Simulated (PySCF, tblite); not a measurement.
# CH₂Cl₄F₂, a solvent cluster: infrared bands, interaction energy, NMR shifts and core binding energies, part 2 of 3

tblite 0.8.0 and PySCF 2.14.0. Atoms count from 0, parts from 1. Earlier steps stand in the parts before.

## 5. Nuclear shieldings: PBE0/pcSseg-1

What the job is given:

```
{"job": {"kind": "nmr", "xc": "PBE0", "basis": "pcSseg-1"}, "charge": 0, "multiplicity": 1, "parts": [{"atoms": "0-4", "charge": 0, "multiplicity": 1}, {"atoms": "5-6", "charge": 0, "multiplicity": 1}, {"atoms": "7-8", "charge": 0, "multiplicity": 1}]}
Cl     1.470812    -0.089191    -0.991847
C      0.096192    -0.241122     0.136149
Cl    -0.241863     1.355608     0.826525
Cl    -1.317335    -0.815586    -0.763925
Cl     0.506400    -1.385794     1.424376
F      3.109549    -2.640475    -0.451573
H      2.718904    -1.822200    -0.713952
F      2.197926    -4.212190     1.513452
H      2.687950    -3.842439     0.801710
```

Method: GIAO PBE0/pcSseg-1 NMR shielding, non-relativistic, gas phase.

Log:

```text
coarse grid: 11000 points
cycle   1  E = -2078.5786161598  dE =  6.790e-01  |g| = 9.784e-01  |ddm| = 2.687e+00
cycle   2  E = -2078.1179471493  dE =  4.607e-01  |g| = 1.830e+00  |ddm| = 1.885e+00
cycle   3  E = -2078.7736064654  dE = -6.557e-01  |g| = 2.091e-01  |ddm| = 1.322e+00
cycle   4  E = -2078.7789919173  dE = -5.385e-03  |g| = 9.002e-02  |ddm| = 1.719e-01
cycle   5  E = -2078.7807089725  dE = -1.717e-03  |g| = 6.166e-03  |ddm| = 6.671e-02
cycle   6  E = -2078.7807155136  dE = -6.541e-06  |g| = 1.780e-03  |ddm| = 7.380e-03
final grid: 92144 points
cycle   7  E = -2078.8281994681  dE = -5.150e-05  |g| = 6.476e-03  |ddm| = 1.814e-02
cycle   8  E = -2078.8281939422  dE =  5.526e-06  |g| = 7.512e-03  |ddm| = 8.653e-03
cycle   9  E = -2078.8282043761  dE = -1.043e-05  |g| = 2.133e-03  |ddm| = 6.440e-03
cycle  10  E = -2078.8282052865  dE = -9.105e-07  |g| = 5.584e-04  |ddm| = 2.044e-03
cycle  11  E = -2078.8282053443  dE = -5.780e-08  |g| = 4.519e-05  |ddm| = 4.053e-04
cycle  12  E = -2078.8282053447  dE = -3.497e-10  |g| = 1.777e-05  |ddm| = 4.766e-05
converged SCF energy = -2078.8282053447

GIAO shielding tensors (ppm)
atom      isotropic    diamagn.    paramagn.     s11        s22        s33       span
  0 Cl     342.698    1144.918    -802.220     39.559     67.161    921.373    881.814
  1 C       47.645     240.885    -193.240     44.982     48.823     49.128      4.146
  2 Cl     305.188    1144.074    -838.886      3.828     20.482    891.253    887.425
  3 Cl     302.115    1144.180    -842.065     -1.211     19.316    888.240    889.450
  4 Cl     287.355    1144.901    -857.545     -7.565     -1.393    871.023    878.589
  5 F      397.380     467.732     -70.352    343.573    364.131    484.436    140.864
  6 H       25.550      27.845      -2.296     14.042     16.424     46.183     32.141
  7 F      409.014     468.977     -59.963    359.923    378.851    488.268    128.344
  8 H       26.456      28.575      -2.119     15.110     19.086     45.172     30.063

== part 1 alone, relaxed ==
coarse grid: 7584 points
cycle   1  E = -1877.9897492130  dE =  7.477e-01  |g| = 7.041e-01  |ddm| = 2.399e+00
cycle   2  E = -1877.6040515829  dE =  3.857e-01  |g| = 1.548e+00  |ddm| = 1.622e+00
cycle   3  E = -1878.1161360340  dE = -5.121e-01  |g| = 6.814e-02  |ddm| = 1.079e+00
cycle   4  E = -1878.1171164625  dE = -9.804e-04  |g| = 1.744e-02  |ddm| = 5.835e-02
cycle   5  E = -1878.1171843684  dE = -6.791e-05  |g| = 1.103e-03  |ddm| = 2.022e-02
cycle   6  E = -1878.1171845916  dE = -2.232e-07  |g| = 1.454e-04  |ddm| = 1.603e-03
final grid: 58192 points
cycle   7  E = -1878.1434331144  dE = -2.731e-05  |g| = 5.573e-03  |ddm| = 1.418e-02
cycle   8  E = -1878.1434273704  dE =  5.744e-06  |g| = 6.485e-03  |ddm| = 8.024e-03
cycle   9  E = -1878.1434361453  dE = -8.775e-06  |g| = 2.257e-03  |ddm| = 6.576e-03
cycle  10  E = -1878.1434372233  dE = -1.078e-06  |g| = 6.646e-05  |ddm| = 1.847e-03
cycle  11  E = -1878.1434372242  dE = -9.086e-10  |g| = 1.763e-05  |ddm| = 9.695e-05
converged SCF energy = -1878.1434372242

GIAO shielding tensors (ppm)
atom      isotropic    diamagn.    paramagn.     s11        s22        s33       span
  0 Cl     319.794    1143.500    -823.705     29.496     29.540    900.347    870.851
  1 C       50.024     239.031    -189.007     50.005     50.032     50.033      0.028
  2 Cl     319.651    1143.500    -823.849     29.263     29.279    900.413    871.150
  3 Cl     319.324    1143.500    -824.176     28.691     28.707    900.574    871.882
  4 Cl     319.677    1143.500    -823.823     29.324     29.369    900.338    871.014

== part 2 alone, relaxed ==
coarse grid: 1712 points
cycle   1  E = -100.2865975167  dE = -4.702e-02  |g| = 4.925e-01  |ddm| = 8.624e-01
cycle   2  E = -100.2714443343  dE =  1.515e-02  |g| = 6.275e-01  |ddm| = 4.911e-01
cycle   3  E = -100.3250372827  dE = -5.359e-02  |g| = 1.863e-02  |ddm| = 2.541e-01
cycle   4  E = -100.3250875508  dE = -5.027e-05  |g| = 3.379e-03  |ddm| = 8.876e-03
cycle   5  E = -100.3250889576  dE = -1.407e-06  |g| = 6.971e-05  |ddm| = 1.263e-03
final grid: 16976 points
cycle   6  E = -100.3344752177  dE = -9.176e-06  |g| = 2.972e-03  |ddm| = 6.114e-03
cycle   7  E = -100.3344746561  dE =  5.616e-07  |g| = 3.654e-03  |ddm| = 2.581e-03
cycle   8  E = -100.3344763985  dE = -1.742e-06  |g| = 3.087e-05  |ddm| = 1.409e-03
cycle   9  E = -100.3344763987  dE = -1.835e-10  |g| = 6.156e-06  |ddm| = 2.100e-05
converged SCF energy = -100.3344763987

GIAO shielding tensors (ppm)
atom      isotropic    diamagn.    paramagn.     s11        s22        s33       span
  0 F      404.811     465.023     -60.212    366.153    366.153    482.126    115.973
  1 H       28.812      28.845      -0.032     21.749     21.749     42.940     21.191
```

It took 23 s on 1 thread of Intel Xeon Platinum 8375C at 2.90GHz, shared host; peak memory 0.74 GiB.

Shifts follow as δ = σ(reference) − σ, with reference shieldings (ppm) from runs at the same level and on the same kind of geometry: ¹H TMS 31.72, ¹³C TMS 186.9, ¹⁹F CFCl3 170.9, ³⁵Cl HCl 950. The references are single molecules in the gas phase, so shifts against H2O, NH3, PH3, H3PO4 or CFCl3 are not on the usual liquid scales and can be off by tens of ppm.

| atoms | environment | σ (ppm) | δ (ppm) |
| --- | --- | --- | --- |
| C1 | carbon bonded to 4 Cl | 47.6 | 139.3 |
| H6 | hydrogen on a fluorine | 25.55 | 6.17 |
| H8 | hydrogen on a fluorine | 26.46 | 5.26 |
| Cl4 | chlorine bonded to C | 287 | 662 |
| Cl3 | chlorine bonded to C | 302 | 648 |
| Cl2 | chlorine bonded to C | 305 | 645 |
| Cl0 | chlorine bonded to C | 343 | 607 |
| F5 | fluorine bonded to H | 397.4 | -226.4 |
| F7 | fluorine bonded to H | 409.0 | -238.1 |

Charges from the same density, by scheme (e):

| atoms | Mulliken | IAO | Hirshfeld | ESP fit |
| --- | --- | --- | --- | --- |
| Cl0 | 0.03 | 0.01 | 0.03 | 0.16 |
| C1 | -0.34 | -0.02 | 0.11 | -0.70 |
| Cl2 | 0.10 | 0.02 | -0.01 | 0.19 |
| Cl3 | 0.10 | 0.02 | -0.01 | 0.19 |
| Cl4 | 0.12 | 0.04 | 0.02 | 0.21 |
| F5 | -0.32 | -0.44 | -0.18 | -0.40 |
| F7 | -0.34 | -0.49 | -0.26 | -0.43 |

Mayer bond orders: Cl0–C1 0.94, C1–Cl2 1.02, C1–Cl3 1.03, C1–Cl4 1.04.

What binding changes (parts relaxed alone, same level, their own basis):

| atom | σ alone (ppm) | σ in the cluster | shift on binding (ppm) |
| --- | --- | --- | --- |
| Cl4 | 319.68 | 287.36 | +32.32 |
| Cl0 | 319.79 | 342.70 | -22.90 |
| Cl3 | 319.32 | 302.11 | +17.21 |
| Cl2 | 319.65 | 305.19 | +14.46 |
| F5 | 404.81 | 397.38 | +7.43 |
| H6 | 28.81 | 25.55 | +3.26 |
| H8 | 28.81 | 26.46 | +2.36 |

## 6. Core-electron binding energies: SCAN, X2C

What the job is given:

```
{"job": {"kind": "xps", "holes": 3}, "charge": 0, "multiplicity": 1, "parts": [{"atoms": "0-4", "charge": 0, "multiplicity": 1}, {"atoms": "5-6", "charge": 0, "multiplicity": 1}, {"atoms": "7-8", "charge": 0, "multiplicity": 1}]}
Cl     1.470812    -0.089191    -0.991847
C      0.096192    -0.241122     0.136149
Cl    -0.241863     1.355608     0.826525
Cl    -1.317335    -0.815586    -0.763925
Cl     0.506400    -1.385794     1.424376
F      3.109549    -2.640475    -0.451573
H      2.718904    -1.822200    -0.713952
F      2.197926    -4.212190     1.513452
H      2.687950    -3.842439     0.801710
```

With the program's defaults for keys left out, this is: delta-SCF UKS SCAN, pcX-2 on the ionised atom, pcseg-1 elsewhere, spin-free X2C.

Log:

```text
ground state, core basis on atom 0 (Cl), 166 functions
  cycle   1  E = -2085.03860870  |g| = 8.75e-01
  cycle   2  E = -2084.54510415  |g| = 1.78e+00
  cycle   3  E = -2085.17608569  |g| = 2.49e-01
  cycle   4  E = -2085.18788827  |g| = 8.54e-02
  cycle   5  E = -2085.18940282  |g| = 1.56e-02
  cycle   6  E = -2085.18944570  |g| = 3.55e-03
  cycle   7  E = -2085.18944464  |g| = 1.33e-03
  cycle   8  E = -2085.18944900  |g| = 3.65e-04
  E(ground) = -2085.18109248 Eh
hole in Cl 2p of atom 0
  cycle   1  E = -2077.05089632  |g| = 1.70e+00
  cycle   2  E = -2074.58328503  |g| = 2.06e+00
  cycle   3  E = -2076.65639066  |g| = 1.43e+00
  cycle   4  E = -2077.44199987  |g| = 4.47e-01
  cycle   5  E = -2077.45636638  |g| = 3.65e-01
  cycle   6  E = -2077.52207594  |g| = 8.69e-02
  cycle   7  E = -2077.52427702  |g| = 2.95e-02
  cycle   8  E = -2077.52469986  |g| = 8.55e-03
  cycle   9  E = -2077.52472622  |g| = 2.48e-03
  cycle  10  E = -2077.52472449  |g| = 7.09e-04
  cycle  11  E = -2077.52472448  |g| = 2.17e-04
  E(ion) = -2077.52298591 Eh   <S^2> = 0.7529   hole on atom = 1.001   binding energy = 208.388 eV
  2p3/2 = 207.783 eV   2p1/2 = 209.437 eV
ground state, core basis on atom 5 (F), 155 functions
  cycle   1  E = -2085.04860583  |g| = 1.14e-01
  cycle   2  E = -2085.04857906  |g| = 2.41e-02
  cycle   3  E = -2085.04849136  |g| = 3.13e-02
  cycle   4  E = -2085.04872462  |g| = 5.74e-03
  cycle   5  E = -2085.04873243  |g| = 1.44e-03
  cycle   6  E = -2085.04873192  |g| = 2.69e-04
  E(ground) = -2085.05613404 Eh
hole in F 1s of atom 5
  cycle   1  E = -2058.67761011  |g| = 2.57e+00
  cycle   2  E = -2057.27604840  |g| = 2.39e+00
  cycle   3  E = -2059.08140541  |g| = 8.48e-01
  cycle   4  E = -2059.47170337  |g| = 3.55e-01
  cycle   5  E = -2059.52616674  |g| = 1.77e-01
  cycle   6  E = -2059.53742443  |g| = 9.68e-02
  cycle   7  E = -2059.54210417  |g| = 1.95e-02
  cycle   8  E = -2059.54231087  |g| = 5.08e-03
  cycle   9  E = -2059.54232257  |g| = 1.89e-03
  cycle  10  E = -2059.54232618  |g| = 4.80e-04
  E(ion) = -2059.55712071 Eh   <S^2> = 0.7567   hole on atom = 1.000   binding energy = 693.863 eV
ground state, core basis on atom 7 (F), 155 functions
  cycle   1  E = -2085.04999262  |g| = 1.14e-01
  cycle   2  E = -2085.04997775  |g| = 2.03e-02
  cycle   3  E = -2085.04991726  |g| = 2.82e-02
  cycle   4  E = -2085.05004597  |g| = 1.36e-03
  cycle   5  E = -2085.05004541  |g| = 8.47e-04
  cycle   6  E = -2085.05004343  |g| = 1.77e-04
  E(ground) = -2085.05720523 Eh
hole in F 1s of atom 7
  cycle   1  E = -2058.73562137  |g| = 2.57e+00
  cycle   2  E = -2057.16555833  |g| = 2.37e+00
  cycle   3  E = -2056.10256902  |g| = 1.79e+00
  cycle   4  E = -2059.26846870  |g| = 9.37e-01
  cycle   5  E = -2059.53223753  |g| = 3.14e-01
  cycle   6  E = -2059.54176438  |g| = 2.87e-01
  cycle   7  E = -2059.58079817  |g| = 9.60e-02
  cycle   8  E = -2059.58349373  |g| = 3.00e-02
  cycle   9  E = -2059.58398370  |g| = 1.16e-02
  cycle  10  E = -2059.58404644  |g| = 3.65e-03
  cycle  11  E = -2059.58405484  |g| = 8.24e-04
  cycle  12  E = -2059.58405292  |g| = 2.89e-04
  E(ion) = -2059.59788615 Eh   <S^2> = 0.7564   hole on atom = 1.000   binding energy = 692.783 eV

== part 1 alone, relaxed ==
ground state, core basis on atom 0 (Cl), 128 functions
  cycle   1  E = -1884.13577277  |g| = 5.81e-01
  cycle   2  E = -1883.79032406  |g| = 1.38e+00
  cycle   3  E = -1884.21608667  |g| = 6.07e-02
  cycle   4  E = -1884.21675808  |g| = 3.30e-02
  cycle   5  E = -1884.21699605  |g| = 2.73e-03
  cycle   6  E = -1884.21700298  |g| = 1.41e-03
  cycle   7  E = -1884.21700127  |g| = 3.13e-04
  E(ground) = -1884.21598618 Eh
hole in Cl 2p of atom 0
  cycle   1  E = -1876.10977974  |g| = 1.71e+00
  cycle   2  E = -1874.95091199  |g| = 1.76e+00
  cycle   3  E = -1876.07438147  |g| = 9.20e-01
  cycle   4  E = -1876.53974149  |g| = 2.76e-01
  cycle   5  E = -1876.56988528  |g| = 1.41e-01
  cycle   6  E = -1876.57935996  |g| = 2.02e-02
  cycle   7  E = -1876.57953339  |g| = 5.87e-03
  cycle   8  E = -1876.57954851  |g| = 1.42e-03
  cycle   9  E = -1876.57955104  |g| = 4.45e-04
  E(ion) = -1876.58319384 Eh   <S^2> = 0.7528   hole on atom = 1.001   binding energy = 207.699 eV
  2p3/2 = 207.089 eV   2p1/2 = 208.744 eV

== part 2 alone, relaxed ==
ground state, core basis on atom 0 (F), 50 functions
  cycle   1  E = -100.49823598  |g| = 5.90e-01
  cycle   2  E = -100.41754560  |g| = 9.97e-01
  cycle   3  E = -100.54818094  |g| = 2.44e-02
  cycle   4  E = -100.54823834  |g| = 5.19e-03
  cycle   5  E = -100.54824098  |g| = 7.97e-04
  cycle   6  E = -100.54824114  |g| = 2.46e-05
  E(ground) = -100.54370880 Eh
hole in F 1s of atom 0
  cycle   1  E = -74.20332199  |g| = 2.56e+00
  cycle   2  E = -74.30815687  |g| = 1.99e+00
  cycle   3  E = -75.02756849  |g| = 2.13e-01
  cycle   4  E = -75.03444423  |g| = 1.33e-02
  cycle   5  E = -75.03446797  |g| = 5.32e-03
  cycle   6  E = -75.03447518  |g| = 7.64e-04
  cycle   7  E = -75.03447532  |g| = 1.56e-04
  E(ion) = -75.03689584 Eh   <S^2> = 0.7565   hole on atom = 1.000   binding energy = 694.076 eV
```

Wall time 24 s (1 thread of Intel Xeon Platinum 8375C at 2.90GHz, shared host); peak memory 0.43 GiB.

The holes in one table. −ε is the ground-state orbital energy:

| hole | stands for | environment | ΔSCF (eV; 2p as the shell's mean) | −ε (eV) | ⟨S²⟩ |
| --- | --- | --- | --- | --- | --- |
| Cl2p on Cl0 | Cl0 | chlorine bonded to C | 208.33 | 195.4 | 0.753 |
| F1s on F5 | F5 | fluorine bonded to H | 693.86 | 667.2 | 0.757 |
| F1s on F7 | F7 | fluorine bonded to H | 692.78 | 665.6 | 0.756 |

With the spin-orbit splitting: Cl0 2p3/2 207.78, 2p1/2 209.44 eV. The table gives each 2p level as the mean over the whole 2p shell (two parts 2p3/2, one part 2p1/2), which differs a little from the single hole in the log.

Against the parts alone, each relaxed by itself:

| hole | alone (eV) | in the cluster | change (eV) |
| --- | --- | --- | --- |
| Cl2p on Cl0 | 207.64 | 208.33 | +0.69 |
| F1s on F5 | 694.08 | 693.86 | -0.21 |
| F1s on F7 | 694.08 | 692.78 | -1.29 |

## 7. Shielding tensors: BLYP/cc-pVDZ in cyclohexane

What the job is given:

```
{"job": {"kind": "nmr", "xc": "BLYP", "basis": "cc-pVDZ", "pop": false, "solvent": "cyclohexane"}, "charge": 0, "multiplicity": 1, "parts": [{"atoms": "0-4", "charge": 0, "multiplicity": 1}, {"atoms": "5-6", "charge": 0, "multiplicity": 1}, {"atoms": "7-8", "charge": 0, "multiplicity": 1}]}
Cl     1.470812    -0.089191    -0.991847
C      0.096192    -0.241122     0.136149
Cl    -0.241863     1.355608     0.826525
Cl    -1.317335    -0.815586    -0.763925
Cl     0.506400    -1.385794     1.424376
F      3.109549    -2.640475    -0.451573
H      2.718904    -1.822200    -0.713952
F      2.197926    -4.212190     1.513452
H      2.687950    -3.842439     0.801710
```

Level: GIAO BLYP/cc-pVDZ NMR shielding, non-relativistic, IEF-PCM cyclohexane.

Log:

```text
coarse grid: 11000 points
cycle   1  E = -2079.5067007824  dE =  7.164e-01  |g| = 1.022e+00  |ddm| = 4.963e+00
cycle   2  E = -2074.2942662580  dE =  5.212e+00  |g| = 4.389e+00  |ddm| = 6.999e+00
cycle   3  E = -2079.6102845968  dE = -5.316e+00  |g| = 7.092e-01  |ddm| = 6.183e+00
cycle   4  E = -2079.6929537708  dE = -8.267e-02  |g| = 2.509e-01  |ddm| = 1.233e+00
cycle   5  E = -2079.7013152710  dE = -8.362e-03  |g| = 8.770e-02  |ddm| = 4.035e-01
cycle   6  E = -2079.7029151313  dE = -1.600e-03  |g| = 3.406e-02  |ddm| = 1.669e-01
cycle   7  E = -2079.7031543048  dE = -2.392e-04  |g| = 6.920e-03  |ddm| = 5.274e-02
cycle   8  E = -2079.7031634868  dE = -9.182e-06  |g| = 1.907e-03  |ddm| = 1.403e-02
final grid: 92144 points
cycle   9  E = -2079.7253092992  dE = -4.747e-05  |g| = 6.161e-03  |ddm| = 4.048e-02
cycle  10  E = -2079.7252827208  dE =  2.658e-05  |g| = 1.227e-02  |ddm| = 2.847e-02
cycle  11  E = -2079.7253167644  dE = -3.404e-05  |g| = 2.323e-03  |ddm| = 1.868e-02
cycle  12  E = -2079.7253180492  dE = -1.285e-06  |g| = 5.277e-04  |ddm| = 4.172e-03
cycle  13  E = -2079.7253181014  dE = -5.212e-08  |g| = 1.118e-04  |ddm| = 8.797e-04
cycle  14  E = -2079.7253181040  dE = -2.669e-09  |g| = 1.203e-05  |ddm| = 2.278e-04
cycle  15  E = -2079.7253181041  dE = -3.047e-11  |g| = 6.056e-06  |ddm| = 2.658e-05
converged SCF energy = -2079.7253181041

GIAO shielding tensors (ppm)
atom      isotropic    diamagn.    paramagn.     s11        s22        s33       span
  0 Cl     351.224    1145.711    -794.487     60.170     81.715    911.788    851.618
  1 C       41.422     243.709    -202.287     37.898     42.850     43.519      5.621
  2 Cl     327.781    1145.136    -817.355     40.948     57.006    885.389    844.441
  3 Cl     324.155    1145.234    -821.079     36.389     53.307    882.770    846.382
  4 Cl     314.471    1146.114    -831.643     34.681     39.660    869.071    834.390
  5 F      403.636     465.420     -61.784    349.940    375.741    485.228    135.287
  6 H       26.946      29.514      -2.568     16.331     18.213     46.296     29.964
  7 F      414.944     467.963     -53.019    367.384    389.770    487.677    120.293
  8 H       27.742      30.601      -2.859     17.216     20.687     45.322     28.106

== part 1 alone, relaxed ==
coarse grid: 7584 points
cycle   1  E = -1878.7449313778  dE =  6.637e-01  |g| = 5.885e-01  |ddm| = 3.948e+00
cycle   2  E = -1878.2550361663  dE =  4.899e-01  |g| = 1.604e+00  |ddm| = 3.016e+00
cycle   3  E = -1878.8294403682  dE = -5.744e-01  |g| = 7.990e-02  |ddm| = 2.146e+00
cycle   4  E = -1878.8308758268  dE = -1.435e-03  |g| = 3.293e-02  |ddm| = 2.856e-01
cycle   5  E = -1878.8311593503  dE = -2.835e-04  |g| = 2.898e-03  |ddm| = 5.861e-02
cycle   6  E = -1878.8311616877  dE = -2.337e-06  |g| = 2.552e-04  |ddm| = 6.244e-03
final grid: 58192 points
cycle   7  E = -1878.8632563252  dE =  3.595e-06  |g| = 6.286e-03  |ddm| = 2.769e-02
cycle   8  E = -1878.8632170594  dE =  3.927e-05  |g| = 1.428e-02  |ddm| = 3.090e-02
cycle   9  E = -1878.8632650689  dE = -4.801e-05  |g| = 1.612e-03  |ddm| = 2.024e-02
cycle  10  E = -1878.8632657631  dE = -6.942e-07  |g| = 4.795e-05  |ddm| = 3.306e-03
cycle  11  E = -1878.8632657638  dE = -6.012e-10  |g| = 1.130e-05  |ddm| = 1.232e-04
converged SCF energy = -1878.8632657638

GIAO shielding tensors (ppm)
atom      isotropic    diamagn.    paramagn.     s11        s22        s33       span
  0 Cl     341.520    1144.348    -802.829     64.192     64.212    896.156    831.964
  1 C       43.352     241.491    -198.139     43.336     43.359     43.361      0.025
  2 Cl     341.360    1144.348    -802.988     63.916     63.946    896.218    832.303
  3 Cl     341.084    1144.348    -803.264     63.367     63.485    896.401    833.034
  4 Cl     341.451    1144.349    -802.898     64.049     64.137    896.167    832.118

== part 2 alone, relaxed ==
coarse grid: 1712 points
cycle   1  E = -100.3689266843  dE =  2.144e-02  |g| = 6.165e-01  |ddm| = 2.178e+00
cycle   2  E = -100.2781603615  dE =  9.077e-02  |g| = 9.952e-01  |ddm| = 1.718e+00
cycle   3  E = -100.4287338123  dE = -1.506e-01  |g| = 1.265e-02  |ddm| = 1.026e+00
cycle   4  E = -100.4287545791  dE = -2.077e-05  |g| = 3.531e-03  |ddm| = 1.560e-02
cycle   5  E = -100.4287562046  dE = -1.626e-06  |g| = 4.590e-04  |ddm| = 4.421e-03
final grid: 16976 points
cycle   6  E = -100.4223186917  dE = -1.987e-05  |g| = 3.137e-03  |ddm| = 2.162e-02
cycle   7  E = -100.4223171462  dE =  1.546e-06  |g| = 4.687e-03  |ddm| = 8.748e-03
cycle   8  E = -100.4223204882  dE = -3.342e-06  |g| = 2.089e-04  |ddm| = 5.082e-03
cycle   9  E = -100.4223204948  dE = -6.578e-09  |g| = 1.328e-05  |ddm| = 3.030e-04
cycle  10  E = -100.4223204948  dE = -3.254e-11  |g| = 1.364e-06  |ddm| = 2.549e-05
converged SCF energy = -100.4223204948

GIAO shielding tensors (ppm)
atom      isotropic    diamagn.    paramagn.     s11        s22        s33       span
  0 F      413.392     462.762     -49.370    379.050    379.050    482.074    103.024
  1 H       29.982      30.462      -0.480     23.501     23.501     42.944     19.443
```

Run time: 12 s. Hardware: 1 thread of Intel Xeon Platinum 8375C at 2.90GHz, shared host; peak memory 0.67 GiB.

In short: σ C1 41.4, Cl4 314, Cl3 324, Cl2 328, H6 26.95, H8 27.74 ppm.

[end of part 2 of 3]
